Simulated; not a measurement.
# NiO (Fm-3m): equation of state, part 3 of 4

Aim: the bulk modulus of NiO (Fm-3m) from energies at several volumes around the relaxed one, with shape and atoms relaxed at each.

DFT PBE+U (U_eff = 6.2 eV on Ni 3d), scalar-relativistic, plane waves, PAW. Earlier steps stand in the parts before.

## (4) Volume × 0.960

Input file input.yaml:

```yaml
crystal:
  lattice:
    - [0.0, 1.7159029395, 4.8489980679]
    - [-1.486015536, -0.8579514698, 4.8489980679]
    - [1.486015536, -0.8579514698, 4.8489980679]
  atoms:
    - { symbol: Ni, position: [0.5, -0.5, 0.5], spin: 1.85 }
    - { symbol: O, position: [0.2499999913, 0.2499999913, 0.2499999913] }
    - { symbol: Ni, position: [1.0, 0.0, 1.0], spin: -1.85 }
    - { symbol: O, position: [0.7500000087, 0.7500000087, 0.7500000087] }
basis:
  ecutwfc: 300
  ecutrho_ratio: 4
kpoints:
  mp_grid: { grid: [6, 6, 6] }
hamiltonian:
  xc: pbe
  hubbard:
    sites:
      - { species: Ni, l: d, u_eff: 6.2, starting_ns: start.occupation_matrices }
    ns_hold: { iters: 6 }
scf:
  occupations: { method: gaussian, width: 0.05 }
  lower_state_search: "off"
output:
  forces: true
  stress: true
  eigenvalues: true
  populations: true
magnetization:
  spin_polarized: true
relax:
  f_tol: 0.01
  max_steps: 40
  cell: { stress_tol: 0.1, fix: [volume] }
```

The open shells start from the occupation matrices of the run at the neighbouring geometry (file start.occupation_matrices).

Run with:

```bash
$ dft run input.yaml --threads 1 --pin off --max-ram 2560MiB --backend cpu --events-out ev --progress --plain --runs-dir out
```

Log:

```text
Warning: basis.ecutwfc = 300 eV is below the records' recommended 420 eV, and the density's cutoff is lower with it unless basis.ecutrho_ratio is high enough to keep the records' density cutoff: compare with a run at a higher cutoff
Warning: basis.ecutrho_ratio = 4 (ecutrho = 1200 eV) is below the records' recommended 1680 eV
Warning: RAYON_NUM_THREADS=1 ignored (pool sized by the plan → 1); use --threads N
basis.fft_grid_basis auto: the FFT boxes are laid along the combinations [[1, 0, -1], [0, 1, -1], [0, 0, 1]] of the cell's own vectors, 2.972, 2.972 and 5.144 Å long. The dense box has 18×18×30 points. Along the cell's own vectors, as sized, it would have 30×30×30, 2.78 times as many. Of the 12 symmetry operations that the crystal satisfies within crystal.symmetry.tolerance (time reversal apart; of a slab, those that keep its plane) the dense box along the cell's own vectors carries 12, and the one as laid loses 8 of those. basis.fft_grid_basis: typed keeps the cell's own vectors: state it where this run's energies or levels are differenced outside the engine with another run's, or held beside a run that keeps those vectors.
Ni: projections on atomic orbitals take those of the free atom [Ne] 3s2 3p6 3d8 4s2, of charge +0.00 (hamiltonian.pseudopotentials.projection_atoms); the dataset's partial waves leave at most 1.6e-6 of an orbital's norm unspanned inside its sphere
O: projections on atomic orbitals take those of the free atom [He] 2s2 2p4, of charge +0.00 (hamiltonian.pseudopotentials.projection_atoms); the dataset's partial waves leave at most 1.9e-8 of an orbital's norm unspanned inside its sphere
hamiltonian.hubbard.sites[].starting_ns: atoms 0, 2 take their starting occupation matrices from start.occupation_matrices, whose run converged (SHA-256 )
Engine: dft, x86_64-unknown-linux-gnu
Pseudopotentials: kind: paw
Pseudopotential: Ni, paw, valence charge 18, recommended cutoff 420 eV (normal), Ni.paw
Pseudopotential: O, paw, valence charge 6, recommended cutoff 420 eV (normal), O.paw
Functional definition: PBE
  parameter kappa = 0.804
  parameter beta = 0.06672455060314922
  exchange = pbe_x(kappa = kappa, mu = beta*pi^2/3)
  correlation = pbe_c(beta = beta)
Crystal: 4 atoms, lattice volume = 37.093 Å³
Basis set: ecut = 300 eV, 457 PW (Γ), FFT grids on a1−a3, a2−a3, a3, exchange–correlation on 36×36×60 points (8 copies of the dense FFT grid, shifted against one another)
Bands: 32, of which v1, the nominal top of the filled ones, is band 24 counted from 1 (23 counted from 0)
Symmetry: 12 space group operations
Space group: R-3m (ITA 166), of the structure as read, at distance tolerance 3.3e-5 Å
Magnetic group: BNS 166.102 (UNI 1332), of the structure as read, at distance tolerance 3.3e-5 Å
k-points: 32 of 216
Non-local potential: Ni, projectors of the file, l = 0: 3, l = 1: 2, l = 2: 3, l = 3: 1
Non-local potential: O, projectors of the file, l = 0: 2, l = 1: 2, l = 2: 1
PAW form: soft (Blöchl's): semilocal exchange-correlation on the pseudo side does not see the compensation charge
PAW one-centre angular grid: Ni, 590 points (default); XC on 64 Gauss nodes
PAW one-centre angular grid: O, 110 points (default); XC on 64 Gauss nodes
Initial density: superposition of atomic densities (chi_scale 0.1, normalization cell, long waves kept (reshape's long-wave potential 0.00 eV rms))
Starting moments: Σ|m| = 3.7 μB on 2 of 4 sites
Starting magnetic order: antiferromagnet; a translation exchanges its spin sublattices: spin-degenerate at every k-point
Initial wavefunctions: pseudopotential atomic-orbital guess
Functional: x = pbe(κ = 0.804, μ = 0.2195149727645171), c = pbe(β = 0.06672455060314922)
WARN: the translation (0.5, 0.5, 0.5) carries every atom to within crystal.symmetry.tolerance of an atom of its element with the starting moment reversed, but both spin channels are solved: site 3 translated lies 3.01e-8 (fractional; 2.53e-7 Å) from site 1 (counted from 0 in this solve's list of atoms, which can differ from the deck's where the deck declares a space group, asks for a supercell or sets defects), and one channel is solved only where every such distance is under 5.68e-14 (fractional). A two-channel solve makes about twice the Hamiltonian applications of a one-channel solve. Where the deck types every atom, coordinates typed digit for digit as the partner's plus the translation, between 0 and 1 (0.2553 and 0.7553), lie under that distance; relaxed ones, or ones converted from Cartesian, may not. crystal.symmetry.spin_inversion_symmetry: false solves both channels without this notice (see the input reference for what else it changes)
SCF iter   1: F=—  HF=-12810.215356 eV  |F-HF|=—  |Δ(HF+E_count)|=         —  Δρ=1.63e-1 (↑1.63e-1 ↓1.63e-1)  dr2=2.40e1  dr2_m=1.44e0  M=0.000 μB ∫|m|=2.430 μB  β_m=0.30  ethr=3.10e-3  ⟨swp⟩=4.1  Hψ=6881  notcnv=0  defer=2
preconditioner: auto → none  [insulator: Δε(μ)=0.358 eV  Ē_g=15.254 eV  σ=0.050 eV  W_gap=1.00  n_scr=16 (ndim 8)  ℏωp=34.5 eV  f_vac=0.000  D(μ)=0.00/eV (n_scr^D=0)  ε∞_Penn≈6.1]
SCF iter   2: F=—  HF=-12809.126358 eV  |F-HF|=—  |Δ(HF+E_count)|=    1.09e0  Δρ=1.02e-1 (↑1.02e-1 ↓1.02e-1)  dr2=7.05e0  dr2_m=1.05e0  M=0.000 μB ∫|m|=3.761 μB  β_m=1.00  ethr=3.10e-3  ⟨swp⟩=3.2  Hψ=4711  notcnv=0  defer=216
SCF iter   3: F=—  HF=-12807.385879 eV  |F-HF|=—  |Δ(HF+E_count)|=    1.74e0  Δρ=3.64e-2 (↑3.64e-2 ↓3.64e-2)  dr2=5.73e-1  dr2_m=1.05e-2  M=0.000 μB ∫|m|=3.647 μB  β_m=0.30  ethr=3.10e-3  ⟨swp⟩=3.4  Hψ=4366  notcnv=0  defer=218
SCF iter   4: F=—  HF=-12807.832775 eV  |F-HF|=—  |Δ(HF+E_count)|=   4.47e-1  Δρ=2.79e-2 (↑2.79e-2 ↓2.79e-2)  dr2=5.84e-1  dr2_m=4.47e-2  M=0.000 μB ∫|m|=3.489 μB  β_m=0.30  ethr=1.19e-3  ⟨swp⟩=2.0  Hψ=3760  notcnv=0  defer=220
SCF iter   5: F=—  HF=-12807.951639 eV  |F-HF|=—  |Δ(HF+E_count)|=   1.19e-1  Δρ=1.04e-2 (↑1.04e-2 ↓1.04e-2)  dr2=1.17e-1  dr2_m=1.32e-3  M=0.000 μB ∫|m|=3.642 μB  β_m=1.00  ethr=1.19e-3  ⟨swp⟩=2.4  Hψ=3269  notcnv=0  defer=220
SCF iter   6: F=—  HF=-12808.019013 eV  |F-HF|=—  |Δ(HF+E_count)|=   6.74e-2  Δρ=2.93e-3 (↑2.93e-3 ↓2.92e-3)  dr2=1.03e-2  dr2_m=3.45e-4  M=0.000 μB ∫|m|=3.624 μB  β_m=0.30  ethr=2.44e-4  ⟨swp⟩=2.3  Hψ=2884  notcnv=0  defer=220
SCF iter   7: F=—  HF=-12808.068942 eV  |F-HF|=—  |Δ(HF+E_count)|=   4.99e-2  Δρ=1.77e-3 (↑1.77e-3 ↓1.77e-3)  dr2=3.49e-3  dr2_m=2.05e-4  M=0.000 μB ∫|m|=3.623 μB  β_m=0.30  ethr=2.14e-5  ⟨swp⟩=2.6  Hψ=3115  notcnv=0  defer=220
Mixer restart at iter 7: flushing history
SCF iter   8: F=—  HF=-12808.094102 eV  |F-HF|=—  |Δ(HF+E_count)|=         —  Δρ=9.23e-4 (↑9.20e-4 ↓9.23e-4)  dr2=1.73e-4  dr2_m=2.48e-4  M=0.000 μB ∫|m|=3.616 μB  β_m=0.30  ethr=7.28e-6  ⟨swp⟩=2.0  Hψ=2736  notcnv=0  defer=220
SCF iter   9: F=—  HF=-12808.106634 eV  |F-HF|=—  |Δ(HF+E_count)|=   1.25e-2  Δρ=4.96e-4 (↑4.96e-4 ↓4.95e-4)  dr2=2.58e-5  dr2_m=7.27e-5  M=0.000 μB ∫|m|=3.619 μB  β_m=0.30  ethr=3.61e-7  ⟨swp⟩=2.0  Hψ=3576  notcnv=0  defer=220
[... 2 lines left out ...]
spin-set hold released at iteration 10 (site moments contracting): the magnetisation degrees of freedom join the quasi-Newton model from the next iteration; the mixer history was flushed
[... 5 lines left out ...]
SCF 1 converged in 15 iterations: F = -12808.119141 eV  dr2 = 7.72e-9
relax step   1: F+E_penalty+E_count = -12808.11914062 eV  Δ(F+E_penalty+E_count) = +0.000e0 eV  max|allowed force component| = 2.127e-6 eV/Å  Δτ_max = 0.0000 Å  P = +7.389 GPa  Ω = 37.093 Å³  fix = [volume]  reactions: volume +7.389 GPa  (15 SCF iters, dr2 threshold 1.00e-7 eV, accepted)
Initial density: handed on by an earlier stage of this run
Starting moments: Σ|m| = 3.7 μB on 2 of 4 sites; this step starts from the density that it was given
Initial wavefunctions: pseudopotential atomic-orbital guess (no wavefunctions were taken with the density)
the translation (0.5, 0.5, 0.5) carries every atom to within crystal.symmetry.tolerance of an atom of its element with the starting moment reversed, but both spin channels are solved: site 3 translated lies 3.01e-8 (fractional; 2.53e-7 Å) from site 1 (counted from 0 in this solve's list of atoms, which can differ from the deck's where the deck declares a space group, asks for a supercell or sets defects), and one channel is solved only where every such distance is under 5.68e-14 (fractional). A two-channel solve makes about twice the Hamiltonian applications of a one-channel solve. Where the deck types every atom, coordinates typed digit for digit as the partner's plus the translation, between 0 and 1 (0.2553 and 0.7553), lie under that distance; relaxed ones, or ones converted from Cartesian, may not. crystal.symmetry.spin_inversion_symmetry: false solves both channels without this notice (see the input reference for what else it changes)
[... 2 lines left out ...]
preconditioner: auto → none  [insulator: Δε(μ)=2.999 eV  Ē_g=14.901 eV  σ=0.050 eV  W_gap=1.00  n_scr=16 (ndim 8)  ℏωp=34.5 eV  f_vac=0.001  D(μ)=0.00/eV (n_scr^D=0)  ε∞_Penn≈6.4]
[... 2 lines left out ...]
SCF iter   4: F=—  HF=-12808.119141 eV  |F-HF|=—  |Δ(HF+E_count)|=   6.79e-9  Δρ=3.42e-7 (↑3.42e-7 ↓3.39e-7)  dr2=3.31e-11  dr2_m=2.11e-11  M=0.000 μB ∫|m|=3.622 μB  β_m=0.43  ethr=6.37e-12  ⟨swp⟩=2.0  Hψ=3439  notcnv=0
SCF iter   5: F=—  HF=-12808.119141 eV  |F-HF|=—  |Δ(HF+E_count)|=  3.64e-12  Δρ=8.37e-8 (↑8.37e-8 ↓8.34e-8)  dr2=2.37e-12  dr2_m=1.52e-12  M=0.000 μB ∫|m|=3.622 μB  β_m=0.65  ethr=1.00e-12  ⟨swp⟩=1.0  Hψ=2048  notcnv=0
SCF iter   6: F=—  HF=-12808.119141 eV  |F-HF|=—  |Δ(HF+E_count)|=  3.64e-12  Δρ=1.55e-8 (↑1.55e-8 ↓1.13e-8)  dr2=6.19e-14  dr2_m=3.61e-14  M=0.000 μB ∫|m|=3.622 μB  β_m=0.76  ethr=1.00e-12  ⟨swp⟩=1.0  Hψ=2048  notcnv=0
SCF iter   7: F=—  HF=-12808.119141 eV  |F-HF|=—  |Δ(HF+E_count)|=  1.82e-12  Δρ=1.33e-8 (↑1.33e-8 ↓1.19e-8)  dr2=1.87e-13  dr2_m=7.02e-15  M=0.000 μB ∫|m|=3.622 μB  β_m=0.76  ethr=1.00e-12  ⟨swp⟩=1.0  Hψ=4352  notcnv=0
Mixer restart at iter 7: flushing history
SCF iter   8: F=—  HF=-12808.119141 eV  |F-HF|=—  |Δ(HF+E_count)|=         —  Δρ=1.03e-8 (↑9.65e-9 ↓1.03e-8)  dr2=1.12e-13  dr2_m=6.01e-15  M=0.000 μB ∫|m|=3.622 μB  β_m=0.76  ethr=1.00e-12  ⟨swp⟩=1.0  Hψ=2048  notcnv=0
SCF iter   9: F=—  HF=-12808.119141 eV  |F-HF|=—  |Δ(HF+E_count)|=   1.94e-8  Δρ=2.32e-6 (↑2.32e-6 ↓2.28e-6)  dr2=3.59e-9  dr2_m=8.36e-10  M=0.000 μB ∫|m|=3.622 μB  β_m=0.88  ethr=1.00e-12  ⟨swp⟩=3.0  Hψ=4206  notcnv=0
SCF iter  10: F=—  HF=-12808.119141 eV  |F-HF|=—  |Δ(HF+E_count)|=   5.79e-9  Δρ=3.57e-6 (↑3.57e-6 ↓3.53e-6)  dr2=1.35e-8  dr2_m=2.26e-11  M=0.000 μB ∫|m|=3.622 μB  β_m=0.67  ethr=1.00e-12  ⟨swp⟩=2.7  Hψ=3717  notcnv=0
SCF iter  11: F=—  HF=-12808.119141 eV  |F-HF|=—  |Δ(HF+E_count)|=   2.89e-9  Δρ=1.11e-6 (↑1.11e-6 ↓1.08e-6)  dr2=7.88e-10  dr2_m=1.81e-10  M=0.000 μB ∫|m|=3.622 μB  β_m=0.75  ethr=1.00e-12  ⟨swp⟩=2.1  Hψ=3588  notcnv=0
SCF iter  12: F=-12808.119141 eV  HF=-12808.119141 eV  |F-HF|=7.28e-12  |Δ(HF+E_count)|=  9.82e-11  Δρ=1.99e-7 (↑1.91e-7 ↓1.99e-7)  dr2=1.72e-11  dr2_m=6.95e-12  M=0.000 μB ∫|m|=3.622 μB  ethr=1.00e-12  ⟨swp⟩=2.0  Hψ=6071  notcnv=0
SCF 2 converged in 12 iterations: F = -12808.119141 eV  dr2 = 1.72e-11
relax step   2: F+E_penalty+E_count = -12808.11914063 eV  Δ(F+E_penalty+E_count) = -8.837e-9 eV  max|allowed force component| = 2.081e-6 eV/Å  Δτ_max = 0.0000 Å  P = +7.390 GPa  Ω = 37.093 Å³  fix = [volume]  reactions: volume +7.390 GPa  stress off target by 1.12e-2 GPa on what of the cell is left free  SCF on the basis re-selected at this cell (its energy is not comparable with the rows above)  (12 SCF iters)
basis re-selected at this cell: Δ(F+E_penalty+E_count) = -8.837e-9 eV, ΔP = +0.001 GPa vs the last step (what re-selecting the basis moved, of the pressure what is left beyond the Pulay correction that the steps carried, after the strain that the cell walked since its last selection, with what the two solves' SCF thresholds leave and, on support functions, any second-order correction that the steps lacked; it is no measure of the basis error at this ecutwfc). This SCF's stress stands 1.12e-2 GPa from its target on what of the cell is left free (relax.cell.stress_tol is 1.00e-1 GPa) and its largest allowed force component is 2.08e-6 eV/Å (relax.f_tol is 1.00e-2 eV/Å): within both
SCF converged after 12 iterations
Magnetization: 0.0000 μB (24.0000 up, 24.0000 down)
Absolute magnetization: 3.6187 μB (∫|ρ↑−ρ↓|, with the PAW one-centre terms)
Spin contamination: 1.9257 ħ² per cell (⟨S²⟩ above its minimum at these occupations)
Per-site moments (μB) at R_I (Å): [(1.6732093131404162, 0.8666301514580821), (-1.5081387261443296e-8, 0.8666301514580823), (-1.6732093176584562, 0.8666302117041393), (-1.5081386918424337e-8, 0.8666301514580821)]
Free energy (F): -12808.119141 eV
Harris-Foulkes:  -12808.119141 eV  (|F-HF|=7.28e-12)
Internal energy: -12808.119141 eV  (E = F + TS)
E sigma→0 (E₀):  -12808.119141 eV
Fermi energy:    14.143001 eV
--- Per-component energies (eV) ---
  E_band       = -733.732287
  E_kinetic    = 908.217156
  E_local      = -8049.479007  (includes V_loc(G=0)·N_el)
  E_nonlocal   = 1389.309324
  E_hartree    = 3309.884046
  E_xc         = -313.746616
  E_vxc        = -402.395678  (∫ρ·V_xc dr)
  E_hubbard    = 1.707419  (on-site DFT+U / exact-exchange correction)
  E_vhub       = -47.911535  (the Hubbard potential's part of the band-sum identity)
  E_paw        = -3590.953802  (= ΣΔE_a)
  E_vpaw       = -1151.243428  (= ΣTr[D̂ρ^β])
  E_aug_tail   = 0.002569  (compensation charges beyond the density's cutoff)
  E_ewald      = -6463.060231
  E_smearing   = -0.000000  (= −TS)
  E_closure    = 0.000000  (closes the sum)
  Σ components = -12808.119141   (vs F -12808.119141, Δ=0.00e0)
--- Specified on-site occupations, and those of the state reported ---
  electrons in the specified blocks: 16.5464 specified, 16.5569 found
  site 2 (l=d) ↑: largest change of an orbital's occupation 0.0032; electrons 3.2859 specified, 3.2920 found; spectral distance 0.0046
  site 0 (l=d) ↓: largest change of an orbital's occupation 0.0032; electrons 3.2859 specified, 3.2920 found; spectral distance 0.0046
  site 0 (l=d) ↑: largest change of an orbital's occupation 0.0003; electrons 4.9872 specified, 4.9865 found; spectral distance 0.0004
  site 2 (l=d) ↓: largest change of an orbital's occupation 0.0003; electrons 4.9872 specified, 4.9865 found; spectral distance 0.0004
--- Forces (eV/Å), atoms counted from 1 ---
  atom   1  Ni     0.00000000     0.00000000     0.00000000
  atom   2  O      0.00000000    -0.00000000     0.00000208
  atom   3  Ni     0.00000000     0.00000000     0.00000000
  atom   4  O      0.00000000     0.00000000    -0.00000208
  max |Σ_I F_I| component: 0.00e0 eV/Å
--- Stress (GPa, compression-positive) ---
        7.384583       0.000000       0.000000
        0.000000       7.384583      -0.000000
        0.000000      -0.000000       7.401381
  P = ⅓ Tr σ = 7.3902 GPa (73.902 kbar)
--- Band table (eV; the first three rows and the last of 64) ---
  k-point 0 ↑: bands = ["-91.2276", "-89.0450", "-51.5730", "-51.5595", "-51.5595", "-49.4451", "-49.4308", "-49.4308", "-5.7026", "-4.2994", "5.4143", "6.3431", "6.3431", "7.9585", "7.9585", "8.1907", "8.9968", "8.9968", "10.4025", "11.7798", "11.7798", "11.7890", "11.8161", "11.8161", "15.6421", "16.7854", "16.7854", "19.6603", "24.2081", "28.0482", "28.0482", "31.7162"]
  k-point 1 ↑: bands = ["-91.2270", "-89.0444", "-51.5689", "-51.5619", "-51.5575", "-49.4418", "-49.4342", "-49.4293", "-5.4233", "-4.2786", "5.8234", "6.4169", "6.4225", "7.6926", "7.9652", "8.2339", "8.6193", "9.1134", "10.3125", "10.4176", "11.2762", "11.3573", "12.1037", "12.1209", "16.3222", "16.7445", "17.4672", "21.1710", "23.8183", "26.2815", "28.5830", "28.7284"]
  k-point 2 ↑: bands = ["-91.2261", "-89.0433", "-51.5764", "-51.5695", "-51.5638", "-49.4496", "-49.4424", "-49.4354", "-4.8092", "-4.2221", "6.1231", "6.4744", "6.7860", "7.1778", "7.6662", "8.1668", "8.2642", "9.2319", "9.7717", "10.3399", "10.6704", "10.8042", "11.6811", "12.1389", "16.4364", "16.6723", "19.9703", "22.7715", "23.3978", "24.7561", "25.7514", "27.4152"]
  k-point 31 ↓: bands = ["-91.2272", "-89.0447", "-51.5692", "-51.5572", "-51.5572", "-49.4428", "-49.4290", "-49.4290", "-5.0699", "-5.0582", "6.4414", "6.4414", "6.8233", "7.3613", "8.0295", "8.0295", "8.7954", "8.7954", "10.0711", "10.4975", "11.1481", "11.1481", "12.6433", "12.6433", "16.5999", "16.5999", "18.4092", "18.5369", "26.1647", "26.2542", "30.2460", "30.2460"]
Occupation matrices written to <dir>
--- Relaxed structure (1 steps of the walk, 1 accepted, 1 SCFs on fresh bases) ---
  F+E_penalty+E_count = -12808.11914063 eV   max|allowed force component| = 2.081e-6 eV/Å   (the final SCF, on the basis selected at the relaxed cell)
  cell:  # Å, volume = 37.0928 Å³
    - [0.0, 1.7159029394795657, 4.848998067905898]
    - [-1.4860155360321305, -0.8579514697647828, 4.8489980678970515]
    - [1.4860155360321305, -0.8579514697647828, 4.8489980678970515]
  atoms:
    - { symbol: Ni, position: [0.5, -0.5, 0.5] }
    - { symbol: O, position: [0.24999999130000006, 0.24999999130000003, 0.24999999130000003] }
    - { symbol: Ni, position: [1.0, 0.0, 1.0] }
    - { symbol: O, position: [0.7500000087, 0.7500000087, 0.7500000087] }
--- Löwdin populations: 4 sites ---
  site symbol       q [e]    m [muB]
     0     Ni     16.8132     1.6618
     1      O      7.0787    -0.0000
     2     Ni     16.8132    -1.6618
     3      O      7.0787    -0.0000
  spilling = 0.004506 (of n_electrons = 48.000000)
```

Wall time 16 s (1 thread of Intel Xeon Platinum 8259CL at 2.50GHz (Skylake/Cascade Lake), shared host); peak memory 0.4 GiB.

Relaxation path:

| step | energy from step 1 (meV/atom) | largest force component (eV/Å) | pressure (GPa) | volume (Å³/atom) |
| --- | --- | --- | --- | --- |
| 1 | 0.0 | 0.000 | 7.39 | 9.273 |
| 2 | 0.0 | 0.000 | 7.39 | 9.273 |

Step 1 is the start. Step 2 repeats the geometry before it on a plane-wave basis chosen anew for the final cell, which leaves the energy as it was.

Result: volume 9.273 Å³/atom, pressure 7.39 GPa, mesh gap 3.00 eV, moments in the atoms' spheres Ni 1.67, -1.67 μB.

[end of part 3 of 4]
